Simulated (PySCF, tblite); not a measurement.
# C4H4ClGe radical: geometry, infrared bands and EPR parameters

What infrared bands and EPR parameters should C4H4ClGe radical (`[Cl][Ge]1[CH]=CC=[CH]1`) show?

Computed with tblite 0.8.0 and PySCF 2.14.0, with density-fitted response routines of our own, on a single molecule in the gas phase. Atoms count from 0, in the outputs and in this text.

### 1 The molecule as given

10 atoms, charge 0, multiplicity 2; geometry from: force field or distance geometry start.

Bonds of the start (Å): Cl0–Ge1 2.17, Ge1–C2 1.95, C2–C3 1.32, C3–C4 1.40, C4–C5 1.31, C5–Ge1 1.95, C2–H6 1.05, C3–H7 1.12, C4–H8 1.12, C5–H9 1.06.

### 2 Geometry optimisation with GFN2-xTB

What the job is given:

```
{"job": {"kind": "relax", "xc": "GFN2-xTB", "basis": "xTB"}, "charge": 0, "multiplicity": 2}
Cl     3.014000    -0.063300     1.089300
Ge     1.554500    -0.000400    -0.516100
C      0.178200    -1.349600    -0.246300
C     -0.945300    -0.686500    -0.021000
C     -0.933100     0.711400     0.018100
C      0.188400     1.351500    -0.208000
H      0.323200    -2.391000    -0.303500
H     -1.876100    -1.283000     0.170800
H     -1.853800     1.314100     0.210300
H      0.358900     2.401400    -0.216100
```

On the command line:

```sh
$ OMP_NUM_THREADS=1 python probes_run.py task.json out
```

One launch serves the whole session: the jobs run in the order shown.

The program printed:

```text
step      E/eV     max force
  0    -463.14534    3.264
  1    -463.32638    1.155
  2    -463.36919    0.866
  3    -463.40968    0.379
  4    -463.42032    0.297
  5    -463.42646    0.241
  6    -463.43299    0.243
  7    -463.43919    0.218
  8    -463.44238    0.176
  9    -463.44366    0.127
 10    -463.44440    0.064
 11    -463.44469    0.043
 12    -463.44487    0.054
 13    -463.44511    0.066
 14    -463.44551    0.077
 15    -463.44600    0.088
 16    -463.44639    0.063
 17    -463.44665    0.041
 18    -463.44691    0.058
 19    -463.44724    0.063
 20    -463.44756    0.056
 21    -463.44776    0.037
 22    -463.44788    0.038
 23    -463.44802    0.044
 24    -463.44829    0.066
 25    -463.44864    0.076
 26    -463.44893    0.051
 27    -463.44907    0.030
 28    -463.44915    0.027
 29    -463.44924    0.034
 30    -463.44935    0.036
 31    -463.44944    0.029
 32    -463.44949    0.016
 33    -463.44952    0.014
 34    -463.44953    0.012
 35    -463.44954    0.006
```

Relaxation path: (not every step is listed)

```
step  energy from step 0 (eV)  largest force (eV/Å)
   0                   0.0000                3.2638
   1                  -0.1810                1.1553
   2                  -0.2239                0.8663
   3                  -0.2643                0.3788
   4                  -0.2750                0.2971
   5                  -0.2811                0.2409
   6                  -0.2877                0.2430
   7                  -0.2939                0.2178
   8                  -0.2970                0.1757
  10                  -0.2991                0.0643
  12                  -0.2995                0.0541
  14                  -0.3002                0.0766
  16                  -0.3011                0.0630
  18                  -0.3016                0.0584
  20                  -0.3022                0.0557
  22                  -0.3025                0.0376
  24                  -0.3030                0.0663
  26                  -0.3036                0.0514
  28                  -0.3038                0.0270
  30                  -0.3040                0.0362
  31                  -0.3041                0.0287
  32                  -0.3042                0.0162
  33                  -0.3042                0.0140
  34                  -0.3042                0.0124
  35                  -0.3042                0.0061
```

Distances of close pairs at the start and the end, largest changes first:

```
   bond  before (Å)  after (Å)  change (Å)
 Ge1–C2       1.946      2.029      +0.083
 Ge1–C5       1.946      2.029      +0.082
  C3–C4       1.398      1.465      +0.066
  C3–H7       1.122      1.084      -0.038
  C4–H8       1.117      1.083      -0.034
  C2–H6       1.053      1.075      +0.022
  C4–C5       1.311      1.328      +0.017
Cl0–Ge1       2.171      2.157      -0.014
```

The final coordinates are the input of the step that follows.

### 3 Harmonic vibrations with GFN2-xTB

What the job is given:

```
{"job": {"kind": "ir", "xc": "GFN2-xTB", "basis": "xTB"}, "charge": 0, "multiplicity": 2}
Cl     2.861329    -0.044210     1.152584
Ge     1.644036    -0.004342    -0.627577
C      0.199449    -1.382796    -0.267796
C     -0.923526    -0.723576    -0.005600
C     -0.909252     0.741023     0.021702
C      0.226137     1.387630    -0.217623
H      0.282724    -2.453521    -0.322464
H     -1.863583    -1.216074     0.213164
H     -1.839171     1.242747     0.261316
H      0.330738     2.457772    -0.230235
```

The program printed:

```text
mode    cm-1     km/mol
  1      73.3      0.05
  2     115.3      0.87
  3     272.0      2.96
  4     330.1     17.87
  5     351.9     73.91
  6     387.3      2.68
  7     441.7     16.42
  8     574.4      3.61
  9     670.3     72.92
 10     703.6     10.29
 11     743.9      1.68
 12     860.1      0.43
 13     872.9      1.02
 14     944.1      1.37
 15    1031.2     37.56
 16    1081.2      0.08
 17    1209.3     24.96
 18    1273.4      1.87
 19    1545.7     11.90
 20    1624.6      9.58
 21    3012.6     13.87
 22    3020.4     59.77
 23    3097.2      1.71
 24    3098.8     42.16
```

Which atoms move in the most intense modes:

```
cm⁻¹  km/mol                                 atoms
 330    17.9  Ge1 33 %, Cl0 14 %, C5 13 %, C2 13 %
 352    73.9                    Cl0 42 %, Ge1 41 %
 442    16.4   C2 25 %, C5 25 %, Ge1 17 %, C4 12 %
 670    72.9    H9 27 %, H6 27 %, H8 17 %, H7 17 %
1031    37.6                      H9 38 %, H6 38 %
1209    25.0                      H8 40 %, H7 40 %
3020    59.8                      H8 52 %, H7 40 %
3099    42.2                      H9 55 %, H6 36 %
```

### 4 g tensor and hyperfine couplings: B3LYP/def2-TZVP-core+pcH-1

Settings changed since step 3:

```diff
@@ -1,2 +1,2 @@
-{"job": {"kind": "ir", "xc": "GFN2-xTB", "basis": "xTB"}, "charge": 0, "multiplicity": 2}
+{"job": {"kind": "epr", "basis": "pcH-1"}, "charge": 0, "multiplicity": 2}
 Cl     2.861329    -0.044210     1.152584
```

Level: UKS B3LYP, def2-TZVP-core on Ge, pcH-1 on C Cl H, non-relativistic, mean-field spin-orbit, GIAO.

The program printed:

```text
UKS, coarse grid
  cycle   1  E = -2691.93581954  |g| = 1.37e+00
  cycle   2  E = -2691.53329975  |g| = 1.22e+00
  cycle   3  E = -2691.83540010  |g| = 6.48e-01
  cycle   4  E = -2692.06391433  |g| = 1.41e-01
  cycle   5  E = -2692.06804525  |g| = 1.05e-01
  cycle   6  E = -2692.07375587  |g| = 2.62e-02
  cycle   7  E = -2692.07409351  |g| = 9.04e-03
  cycle   8  E = -2692.07413992  |g| = 3.39e-03
  cycle   9  E = -2692.07415048  |g| = 9.40e-04
  cycle  10  E = -2692.07414981  |g| = 4.76e-04
UKS, final grid
  cycle   1  E = -2692.07424818  |g| = 4.78e-04
  cycle   2  E = -2692.07424812  |g| = 6.69e-04
  cycle   3  E = -2692.07424835  |g| = 1.72e-04
  cycle   4  E = -2692.07424837  |g| = 9.24e-05
  cycle   5  E = -2692.07424838  |g| = 5.80e-05
  cycle   6  E = -2692.07424839  |g| = 1.74e-05
E = -2692.07424839 Eh   <S^2> = 0.7523 (exact 0.7500)
g shifts (ppm)      1          2          3
  rmc          -196       -196       -196
  gc              1         -1        -11
  oz_so         107      11597      11980
  total         -88      11400      11773
hyperfine (MHz)  atom isotope    a_iso     a_fc   dipolar eigenvalues
    0  35Cl      12.28       9.91    -24.69    -22.96     47.65
    1  73Ge    -259.52    -262.19    -55.65     27.00     28.65
    2   13C      70.06      70.11    -10.64     -9.93     20.57
    3   13C      28.58      28.63     -3.68     -1.69      5.37
    4   13C      28.52      28.57     -3.67     -1.69      5.36
    5   13C      69.78      69.83    -10.63     -9.90     20.53
    6    1H       1.51       1.54     -5.12     -1.65      6.76
    7    1H      30.67      30.65     -2.08     -1.18      3.26
    8    1H      30.66      30.65     -2.07     -1.19      3.26
    9    1H       1.51       1.54     -5.11     -1.65      6.75
```

It took 2.1 min on 1 thread of Arm Neoverse V1, shared host; peak memory 1.1 GiB.

Principal g values 2.00223, 2.01372, 2.01409; g(iso) = 2.01001, against 2.00232 for a free electron.

Hyperfine couplings; where a row names several nuclei, a(iso) is their mean (it holds for fast rotation or exchange) and the dipolar term the largest among them:

```
nuclei  isotope  a(iso) (MHz)  a(iso) (G, at g = 2.0023)  largest dipolar term (MHz)
   Ge1     73Ge        -259.5                      -92.6                       -55.7
C2, C5      13C          69.9                       24.9                        20.6
H7, H8       1H          30.7                       10.9                         3.3
C3, C4      13C          28.5                       10.2                         5.4
   Cl0     35Cl          12.3                        4.4                        47.7
H6, H9       1H           1.5                        0.5                         6.8
```

Mulliken spin populations:

```
atom  value (e)
 Cl0       0.11
 Ge1       0.64
  C2       0.10
  C3       0.01
  C4       0.01
  C5       0.10
  H6       0.00
  H7       0.01
  H8       0.01
  H9       0.00
```

In first order the couplings over 0.8 MHz of 1H, 35Cl give 36 distinct lines over 36.1 G, if the averaged nuclei exchange fast; the same motion can average rows kept apart here too.

The fields below are evaluated on a grid from the run's orbitals.

ELF in a plane through or near 4 of the atoms.

Ten even steps from '0' (0.00) to '9' (1.00):
```
0000000000000000000000000000
0000000000000000000000000000
0000000000001222110000000000
0000000000123454321000000000
0000000000113455321000000000
0000000000013454320000000000
0000000000121121220000000000
0000156533661342353100000000
0001799997796214886688830000
0002799992734114433999983000
0000278765885336844999972000
0000000004523862474235410000
0000000037875665773000000000
0000000279982026997100000000
0000000147740014897100000000
0000000000000000221000000000
0000000000000000000000000000
0000000000000000000000000000
0000000000000000000000000000
0000000000000000000000000000
```
The map spans 10.1 Å across and 11.0 Å up, centred on the molecule. Atoms in the plane (x, y in Å): C2 (-1.4, 0.3), C5 (1.4, 0.1), H6 (-2.4, 0.5), H9 (2.5, 0.1).

log10 of the density (e/Å³) in the same plane.

Ten even steps from ' ' (-4.0) to '@' (1.4):
```
                                                        
                    ....::::::::::....                  
                  ..::----======----::..                
                ..::--====++++++====--::..              
              ..::--====++******++++==--::..            
            ..::::--==++**********++==--::..            
        ..::::----==++++**##%%##**++==----::..          
      ..::--==++++++****##%%@@%%****++====----::..      
    ..::--++**############****######******++==--::..    
    ..::==++**####%%@@####******##@@%%####**++==--..    
      ::--==++****########****####%%######**++--::..    
      ..::----==++**##%%######%%####**++++====--::      
        ..::--==++**######**########**====--::..        
          ..::--==++****++++++******++==--::..          
            ..----========--====++++==--::..            
              ..::::::::::::::------::::..              
                            ..........                  
                                                        
                                                        
                                                        
```
The map spans 10.1 Å across and 11.0 Å up, centred on the molecule. Atoms in the plane (x, y in Å): C2 (-1.4, 0.3), C5 (1.4, 0.1), H6 (-2.4, 0.5), H9 (2.5, 0.1).

On the surface of density 0.002 e/bohr³ the electrostatic potential runs from -0.73 V near Cl0 to 1.04 V near Ge1.

The spin density lies nearest to Ge1 60 %; Cl0 12 %; C2, C5 about 10 % each.

### 5 What came out

```
                                                                  quantity                    value
                                 strongest single infrared mode (GFN2-xTB)      352 cm⁻¹, 74 km/mol
                                              zero-point energy (GFN2-xTB)            39.1 kcal/mol
                                                            g(iso) (B3LYP)                  2.01001
                                                                      ⟨S²⟩       0.752 (exact 0.75)
                                        largest a(iso) (averaged by class)  73Ge on Ge1, -259.5 MHz
potential on the surface of density 0.002 e/bohr³, 1st and 99th percentile       -0.73 V and 1.04 V
```

In words: The optimisation took 35 steps and gained 0.304 eV; among the close pairs (by a distance rule), Ge1–C2 changed most, from 1.946 to 2.029 Å. No mode is imaginary among the 24: a minimum at this level. The strongest single mode, at 352 cm⁻¹, moves mainly Cl0 and Ge1. GFN2-xTB is a fitted tight-binding method: band positions and strengths are rough. Its intensities can rank the bands wrongly. Ge1 carries the largest spin population, 0.64 e. The isotropic g lies 7.7 ppt above the free-electron value. The hyperfine terms hold no scalar relativity, which the heavier nuclei need. The conformer search found further structures of the same energy, which may be mirror or relabelled copies of this one.
